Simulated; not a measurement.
# A Ca vacancy in rocksalt CaO, 63 atoms, charge −2, part 2 of 3

PAW.

**4. Elastic band between the two sites**

The input, in.yaml:

```yaml
crystal:
  lattice:
    - [9.535200, 0.000000, 0.000000]
    - [0.000000, 9.535200, 0.000000]
    - [0.000000, 0.000000, 9.535200]
  atoms:
    - { symbol: O, position: [0.249314, 0.999486, 0.999925] }
    - { symbol: O, position: [0.248010, 0.999526, 0.499915] }
    - { symbol: O, position: [0.247958, 0.499473, 0.999898] }
    - { symbol: O, position: [0.234240, 0.499495, 0.499887] }
    - { symbol: O, position: [0.751047, 0.999496, 0.999916] }
    - { symbol: O, position: [0.752420, 0.999462, 0.499908] }
    - { symbol: O, position: [0.752425, 0.499487, 0.999987] }
    - { symbol: O, position: [0.766210, 0.499483, 0.500004] }
    - { symbol: O, position: [0.000160, 0.248663, 0.999873] }
    - { symbol: O, position: [0.000151, 0.247274, 0.499878] }
    - { symbol: O, position: [0.000146, 0.750415, 0.999913] }
    - { symbol: O, position: [0.000286, 0.751721, 0.499937] }
    - { symbol: O, position: [0.500189, 0.247295, 0.999921] }
    - { symbol: O, position: [0.500193, 0.233559, 0.499888] }
    - { symbol: O, position: [0.500161, 0.751754, 0.999922] }
    - { symbol: O, position: [0.500259, 0.765491, 0.499908] }
    - { symbol: O, position: [0.000217, 0.999503, 0.249057] }
    - { symbol: O, position: [0.000212, 0.999550, 0.750801] }
    - { symbol: O, position: [0.000148, 0.499515, 0.247713] }
    - { symbol: O, position: [0.000353, 0.499528, 0.752139] }
    - { symbol: O, position: [0.500226, 0.999555, 0.247677] }
    - { symbol: O, position: [0.500185, 0.999576, 0.752111] }
    - { symbol: O, position: [0.500192, 0.499577, 0.233982] }
    - { symbol: O, position: [0.500310, 0.499582, 0.765882] }
    - { symbol: O, position: [0.250351, 0.249700, 0.250079] }
    - { symbol: O, position: [0.250424, 0.249693, 0.749717] }
    - { symbol: O, position: [0.250380, 0.749350, 0.250105] }
    - { symbol: O, position: [0.250344, 0.749337, 0.749709] }
    - { symbol: O, position: [0.750006, 0.249731, 0.250126] }
    - { symbol: O, position: [0.750018, 0.249695, 0.749784] }
    - { symbol: O, position: [0.750072, 0.749358, 0.250142] }
    - { symbol: O, position: [0.750019, 0.749344, 0.749789] }
    - { symbol: Ca, position: [0.000263, 0.999609, 0.999944] }
    - { symbol: Ca, position: [0.000220, 0.999542, 0.499947] }
    - { symbol: Ca, position: [0.000200, 0.499563, 0.999900] }
    - { symbol: Ca, position: [0.000223, 0.499548, 0.499926] }
    - { symbol: Ca, position: [0.500200, 0.999499, 0.999967] }
    - { symbol: Ca, position: [0.500253, 0.999508, 0.499919] }
    - { symbol: Ca, position: [0.500189, 0.499525, 0.999929] }
    - { symbol: Ca, position: [0.252091, 0.251406, 0.999977] }
    - { symbol: Ca, position: [0.256982, 0.256166, 0.499929] }
    - { symbol: Ca, position: [0.252033, 0.747690, 0.999946] }
    - { symbol: Ca, position: [0.256804, 0.742960, 0.499925] }
    - { symbol: Ca, position: [0.748418, 0.251377, 0.999950] }
    - { symbol: Ca, position: [0.743667, 0.256169, 0.499927] }
    - { symbol: Ca, position: [0.748341, 0.747702, 0.999912] }
    - { symbol: Ca, position: [0.743585, 0.742925, 0.499936] }
    - { symbol: Ca, position: [0.252092, 0.999538, 0.251759] }
    - { symbol: Ca, position: [0.252089, 0.999527, 0.748118] }
    - { symbol: Ca, position: [0.256866, 0.499597, 0.256623] }
    - { symbol: Ca, position: [0.256823, 0.499520, 0.743321] }
    - { symbol: Ca, position: [0.748416, 0.999602, 0.251712] }
    - { symbol: Ca, position: [0.748382, 0.999491, 0.748127] }
    - { symbol: Ca, position: [0.743692, 0.499619, 0.256535] }
    - { symbol: Ca, position: [0.743524, 0.499506, 0.743224] }
    - { symbol: Ca, position: [0.000265, 0.251391, 0.251754] }
    - { symbol: Ca, position: [0.000243, 0.251354, 0.748083] }
    - { symbol: Ca, position: [0.000199, 0.747756, 0.251743] }
    - { symbol: Ca, position: [0.000171, 0.747700, 0.748095] }
    - { symbol: Ca, position: [0.500280, 0.256198, 0.256563] }
    - { symbol: Ca, position: [0.500266, 0.256117, 0.743351] }
    - { symbol: Ca, position: [0.500227, 0.742886, 0.256573] }
    - { symbol: Ca, position: [0.500139, 0.742829, 0.743270] }
  symmetry: { detect: false }
kpoints:
  mp_grid: { grid: [1, 1, 1], shift: [0.25, 0.25, 0.25] }
hamiltonian:
  xc: pbesol
total_charge: -2
scf:
  occupations: { method: fermi_dirac, width: 0.01 }
neb:
  images: 5
  f_tol: 0.06
  max_iterations: 90
  relax_end_points: true
  final_atoms:
    - { symbol: O, position: [0.249314, 0.999486, 0.999925] }
    - { symbol: O, position: [0.248010, 0.999526, 0.499915] }
    - { symbol: O, position: [0.247958, 0.499473, 0.999898] }
    - { symbol: O, position: [0.234240, 0.499495, 0.499887] }
    - { symbol: O, position: [0.751047, 0.999496, 0.999916] }
    - { symbol: O, position: [0.752420, 0.999462, 0.499908] }
    - { symbol: O, position: [0.752425, 0.499487, 0.999987] }
    - { symbol: O, position: [0.766210, 0.499483, 0.500004] }
    - { symbol: O, position: [0.000160, 0.248663, 0.999873] }
    - { symbol: O, position: [0.000151, 0.247274, 0.499878] }
    - { symbol: O, position: [0.000146, 0.750415, 0.999913] }
    - { symbol: O, position: [0.000286, 0.751721, 0.499937] }
    - { symbol: O, position: [0.500189, 0.247295, 0.999921] }
    - { symbol: O, position: [0.500193, 0.233559, 0.499888] }
    - { symbol: O, position: [0.500161, 0.751754, 0.999922] }
    - { symbol: O, position: [0.500259, 0.765491, 0.499908] }
    - { symbol: O, position: [0.000217, 0.999503, 0.249057] }
    - { symbol: O, position: [0.000212, 0.999550, 0.750801] }
    - { symbol: O, position: [0.000148, 0.499515, 0.247713] }
    - { symbol: O, position: [0.000353, 0.499528, 0.752139] }
    - { symbol: O, position: [0.500226, 0.999555, 0.247677] }
    - { symbol: O, position: [0.500185, 0.999576, 0.752111] }
    - { symbol: O, position: [0.500192, 0.499577, 0.233982] }
    - { symbol: O, position: [0.500310, 0.499582, 0.765882] }
    - { symbol: O, position: [0.250351, 0.249700, 0.250079] }
    - { symbol: O, position: [0.250424, 0.249693, 0.749717] }
    - { symbol: O, position: [0.250380, 0.749350, 0.250105] }
    - { symbol: O, position: [0.250344, 0.749337, 0.749709] }
    - { symbol: O, position: [0.750006, 0.249731, 0.250126] }
    - { symbol: O, position: [0.750018, 0.249695, 0.749784] }
    - { symbol: O, position: [0.750072, 0.749358, 0.250142] }
    - { symbol: O, position: [0.750019, 0.749344, 0.749789] }
    - { symbol: Ca, position: [0.000263, 0.999609, 0.999944] }
    - { symbol: Ca, position: [0.000220, 0.999542, 0.499947] }
    - { symbol: Ca, position: [0.000200, 0.499563, 0.999900] }
    - { symbol: Ca, position: [0.000223, 0.499548, 0.499926] }
    - { symbol: Ca, position: [0.500200, 0.999499, 0.999967] }
    - { symbol: Ca, position: [0.500253, 0.999508, 0.499919] }
    - { symbol: Ca, position: [0.500189, 0.499525, 0.999929] }
    - { symbol: Ca, position: [0.252091, 0.251406, 0.999977] }
    - { symbol: Ca, position: [0.256982, 0.256166, 0.499929] }
    - { symbol: Ca, position: [0.252033, 0.747690, 0.999946] }
    - { symbol: Ca, position: [0.256804, 0.742960, 0.499925] }
    - { symbol: Ca, position: [0.748418, 0.251377, 0.999950] }
    - { symbol: Ca, position: [0.743667, 0.256169, 0.499927] }
    - { symbol: Ca, position: [0.748341, 0.747702, 0.999912] }
    - { symbol: Ca, position: [0.743585, 0.742925, 0.499936] }
    - { symbol: Ca, position: [0.252092, 0.999538, 0.251759] }
    - { symbol: Ca, position: [0.252089, 0.999527, 0.748118] }
    - { symbol: Ca, position: [0.256866, 0.499597, 0.256623] }
    - { symbol: Ca, position: [0.256823, 0.499520, 0.743321] }
    - { symbol: Ca, position: [0.748416, 0.999602, 0.251712] }
    - { symbol: Ca, position: [0.748382, 0.999491, 0.748127] }
    - { symbol: Ca, position: [0.743692, 0.499619, 0.256535] }
    - { symbol: Ca, position: [0.743524, 0.499506, 0.743224] }
    - { symbol: Ca, position: [0.000265, 0.251391, 0.251754] }
    - { symbol: Ca, position: [0.000243, 0.251354, 0.748083] }
    - { symbol: Ca, position: [0.000199, 0.747756, 0.251743] }
    - { symbol: Ca, position: [0.000171, 0.747700, 0.748095] }
    - { symbol: Ca, position: [0.500280, 0.256198, 0.256563] }
    - { symbol: Ca, position: [0.500266, 0.256117, 0.743351] }
    - { symbol: Ca, position: [0.500227, 0.742886, 0.256573] }
    - { symbol: Ca, position: [0.500000, 0.500000, 0.500000] }
```

Launch:

```sh
$ dft run in.yaml --threads 8 --pin off --max-ram 118750MiB --runs-dir r --events-out ev --progress --plain --backend cuda --devices 0, --max-vram 170GiB
```

What it wrote:

```text
Pseudopotentials: kind: paw
Functional definition: PBEsol
  exchange = pbesol_x
  correlation = pbesol_c
parallel-image band execution: 3 concurrent image workers
NEB image 0
Crystal: 63 atoms, lattice volume = 866.941 Å³
Basis set: ecut = 420 eV, 16879 PW (Γ), exchange–correlation on 128×128×128 points (8 copies of the dense FFT grid, shifted against one another)
Bands: 315, of which v1, the nominal top of the filled ones, is band 252 counted from 1 (251 counted from 0)
Symmetry: 1 space group operations
k-points: 1
Non-local potential: O, projectors of the file, l = 0: 2, l = 1: 2, l = 2: 1
Non-local potential: Ca, projectors of the file, l = 0: 3, l = 1: 2, l = 2: 2
PAW form: soft (Blöchl's): semilocal exchange-correlation on the pseudo side does not see the compensation charge
PAW frozen core: O, regenerated for the run's functional, and the local potential with it (the file was generated under x = pbe(κ = 0.804, μ = 0.2195149727645171), c = pbe(β = 0.06672455060314922))
PAW frozen core: Ca, regenerated for the run's functional, and the local potential with it (the file was generated under x = pbe(κ = 0.804, μ = 0.2195149727645171), c = pbe(β = 0.06672455060314922))
PAW one-centre angular grid: O, 110 points (default); XC on 64 Gauss nodes
PAW one-centre angular grid: Ca, 110 points (default); XC on 64 Gauss nodes
Initial density: superposition of atomic densities (neutral atoms scaled as one to the charged cell's electrons: chi_scale 0, normalization atom), corrected by the library's trained network
Initial wavefunctions: pseudopotential atomic-orbital guess
Functional: x = pbesol(κ = 0.804, μ = 0.12345679012345678), c = pbesol(β = 0.046)
SCF iter   1: F=—  HF=-73642.869607 eV  |F-HF|=—  |Δ(HF+E_count)|=         —  Δρ=2.05e-2  dr2=3.00e0  ethr=1.77e-3  ⟨swp⟩=8.0  Hψ=1419  notcnv=0  defer=34
preconditioner: auto → Resta (q_TF=auto, 2.492 Å⁻¹)  ε∞=3.5  [insulator: Δε(μ)=3.825 eV  Ē_g=16.809 eV  σ=0.010 eV  W_gap=1.00  n_scr=250 (ndim 8)  ℏωp=26.5 eV  f_vac=0.013  D(μ)=0.00/eV (n_scr^D=0)  ε∞_Penn≈3.5]
SCF iter   2: F=—  HF=-73642.129628 eV  |F-HF|=—  |Δ(HF+E_count)|=   7.40e-1  Δρ=6.65e-3  dr2=3.32e-1  ethr=5.96e-4  ⟨swp⟩=2.0  Hψ=484  notcnv=0  defer=57
[... 7 lines of SCF cycles left out ...]
SCF iter  10: F=—  HF=-73642.035917 eV  |F-HF|=—  |Δ(HF+E_count)|=   2.23e-7  Δρ=7.23e-6  dr2=3.88e-7  ethr=1.98e-11  ⟨swp⟩=4.0  Hψ=912  notcnv=0
SCF iter  11: F=-73642.035917 eV  HF=-73642.035917 eV  |F-HF|=1.40e-8  |Δ(HF+E_count)|=   7.78e-8  Δρ=1.80e-6  dr2=8.08e-9  ethr=1.98e-11  ⟨swp⟩=2.0  Hψ=894  notcnv=0
SCF 1 converged in 11 iterations: F = -73642.035917 eV  dr2 = 8.08e-9
NSCF: frozen V_eff on 1 k-points
NEB image 6
[... 8 lines left out ...]
NSCF: frozen V_eff on 1 k-points
NEB end point (image 0): max|allowed force component| = 2.805e-2 eV/Å (the criterion of neb.relax_end_points is 1.200e-2)
NEB end point (image 6): max|allowed force component| = 2.162e0 eV/Å (the criterion of neb.relax_end_points is 1.200e-2)
NEB image 0, for its relaxation
[... 2 lines left out ...]
[... from here the SCF cycle lines were not kept, up to the last twenty ...]
[... 1 line left out ...]
NEB image 0, for its relaxation
[... 1 line left out ...]
NEB image 0, for its relaxation
[... 1 line left out ...]
NEB image 0
[... 1 line left out ...]
NSCF: frozen V_eff on 1 k-points
NEB end point (image 0): relaxed in 16 SCF iterations, 0.000224 eV lower, largest move of an atom 0.003 Å; not tested for a saddle point
NEB image 6, for its relaxation
[... 1 line left out ...]
NEB image 6, for its relaxation
[... 1 line left out ...]
NEB image 6, for its relaxation
[... 1 line left out ...]
NEB image 6, for its relaxation
[... 1 line left out ...]
NEB image 6
[... 1 line left out ...]
NSCF: frozen V_eff on 1 k-points
NEB end point (image 6): relaxed in 29 SCF iterations, 3.122341 eV lower, largest move of an atom 0.216 Å; not tested for a saddle point
NEB image 1
[... 1 line left out ...]
NEB image 2
[... 1 line left out ...]
NEB image 3
[... 1 line left out ...]
NEB image 4
[... 1 line left out ...]
[... 9 lines left out ...]
Free energy (F): -73640.015658 eV
Harris-Foulkes:  -73640.015658 eV  (|F-HF|=3.99e-9)
Internal energy: -73640.015658 eV  (E = F + TS)
E sigma→0 (E₀):  -73640.015658 eV
Fermi energy:    9.607838 eV
--- Per-component energies (eV) ---
  E_band       = -3153.210628
  E_kinetic    = 14331.649594
  E_local      = -28662.813626  (includes V_loc(G=0)·N_el)
  E_nonlocal   = 3553.395933
  E_hartree    = 9577.799052
  E_xc         = -6622.554044
  E_vxc        = -8379.657796  (∫ρ·V_xc dr)
  E_paw        = -30816.271091  (= ΣΔE_a)
  E_vpaw       = -3151.463046  (= ΣTr[D̂ρ^β])
  E_aug_tail   = 0.077340  (compensation charges beyond the density's cutoff)
  E_ewald      = -35006.110652
  E_core_change = 4.811837  (= ΣΔE_core)
  E_smearing   = -0.000000  (= −TS)
  E_closure    = -0.000000  (closes the sum)
  E_deformation_potential = -38.303650  (in the stress; not in F)
  Σ components = -73640.015658   (vs F -73640.015658, Δ=0.00e0)
--- Forces (eV/Å), atoms counted from 1 ---
  atom   1  O     -0.00172345    -0.00217600     0.00106041
  atom   2  O     -0.00662207     0.00261340     0.00111996
[... 1 atom left out ...]
  atom   4  O     -0.00096767    -0.00120220     0.00111262
[... 3 atoms left out ...]
  atom   8  O      0.00379744     0.00146995    -0.00191032
[... 5 atoms left out ...]
  atom  14  O      0.00105508     0.00118174     0.00225817
[... 1 atom left out ...]
  atom  16  O     -0.01723783    -0.00845764     0.00777415
[... 6 atoms left out ...]
  atom  23  O      0.00003780    -0.00249519    -0.00378577
  atom  24  O      0.00540062     0.00127923    -0.00351910
[... 2 atoms left out ...]
  atom  27  O     -0.00927064    -0.00067440    -0.00619867
[... 3 atoms left out ...]
  atom  31  O     -0.00782773    -0.00176376    -0.00222936
[... 11 atoms left out ...]
  atom  43  Ca     0.01379006     0.00237948    -0.00260203
[... 3 atoms left out ...]
  atom  47  Ca     0.01320345     0.00032243     0.00573823
[... 2 atoms left out ...]
  atom  50  Ca     0.00588568     0.00462770    -0.00246138
  atom  51  Ca    -0.00131876     0.00233699     0.00316338
[... 10 atoms left out ...]
  atom  62  Ca     0.00881566     0.00548291    -0.00045770
  atom  63  Ca    -0.01534792     0.00157297    -0.00154816
  max |Σ_I F_I| component: 4.67e-5 eV/Å
--- Band table (eV) ---
[... 1 line left out ...]
--- NEB band (7 images, 14 band iterations, 822 SCF iterations, 45 more in tests of the images' electronic states and relaxations of end points) ---
  forward barrier  = 2.020483 eV
  backward barrier = 2.020484 eV
  lagrangian_above_aufbau_ev (what the smearing adds, to first order; not taken off the barriers): saddle image -0.000000 eV, end points -0.000000 and -0.000000 eV
  climbing image's point = of a kind that is not told: behind the lead the path alone was read, along which the energy falls (a new band under neb.order_check: true reads the order) (curvature along the path: -2.01 eV/Å²)
  energies are F+E_penalty+E_count in eV, relative to image 0
  image     s (Å)  Δ vs image 0  max|band force component| (eV/Å)
      0    0.0000      0.000000                                 —
      1    0.6191      0.503353                          1.454e-2
      2    1.2381      1.555236                          3.487e-2
  *   3    1.8575      2.020483                          1.724e-2
      4    2.4750      1.561971                          3.871e-2
      5    3.0978      0.506759                          1.656e-2
      6    3.7206     -0.000000                                 —
  climbing-image geometry (image 3):
  cell:  # Å, volume = 866.9408 Å³
    - [9.5352, 0.0, 0.0]
    - [0.0, 9.5352, 0.0]
    - [0.0, 0.0, 9.5352]
  atoms:
    - { symbol: O, position: [0.24908359432453545, 0.9977890845257071, 0.9981185602489593] }
    - { symbol: O, position: [0.24684896488378416, 1.0028279036719205, 0.49903516467150666] }
[... 1 atom left out ...]
    - { symbol: O, position: [0.23734808106513694, 0.5048510872868768, 0.5051811810608915] }
[... 3 atoms left out ...]
    - { symbol: O, position: [0.7488310758693828, 0.5116387836285021, 0.5121553439013495] }
[... 5 atoms left out ...]
    - { symbol: O, position: [0.5000957212739903, 0.23742234223882772, 0.4998314113276815] }
[... 1 atom left out ...]
    - { symbol: O, position: [0.4927855731221001, 0.7743825676169601, 0.4752126813242635] }
[... 6 atoms left out ...]
    - { symbol: O, position: [0.500098907506619, 0.4995127378984176, 0.23785438680911786] }
    - { symbol: O, position: [0.49186237175372216, 0.4748623119345166, 0.7747249096046522] }
[... 25 atoms left out ...]
    - { symbol: Ca, position: [0.2581548627388392, 0.5020990181139722, 0.2584249613156229] }
    - { symbol: Ca, position: [0.2495804859398971, 0.49865150262312763, 0.7508638031823797] }
[... 10 atoms left out ...]
    - { symbol: Ca, position: [0.49865924294562164, 0.7474367700960691, 0.24781251367141227] }
[... 1 atom left out; the next input holds them all, rounded ...]
```

It took 24 s on 1 × NVIDIA GB200 with 8 threads of Arm Neoverse-V2, shared host; peak host memory 2.3 GiB.

Images of the final band:

```
image  path (Å)  energy (eV)  Ca63: x      y  z (Å)
    0      0.00        0.000    4.770  7.083  7.087
    1      0.62        0.503    4.849  6.745  6.749
    2      1.24        1.555    5.015  6.365  6.369
    3      1.86        2.020    5.171  5.957  5.962
    4      2.48        1.562    5.018  5.550  5.554
    5      3.10        0.507    4.851  5.168  5.171
    6      3.72        0.000    4.770  4.828  4.831
```

At the highest image the nearest atoms to Ca63 are O24 at 2.07 Å, O16 at 2.08 Å, O32 at 2.49 Å, O8 at 2.49 Å, Ca47 at 2.79 Å.

The barrier read from these images is 2.02 eV, at the single k point (¼, ¼, ¼) in a cell of 63 atoms; the order of the top was left open.

(Continued in part 3 of 3.)
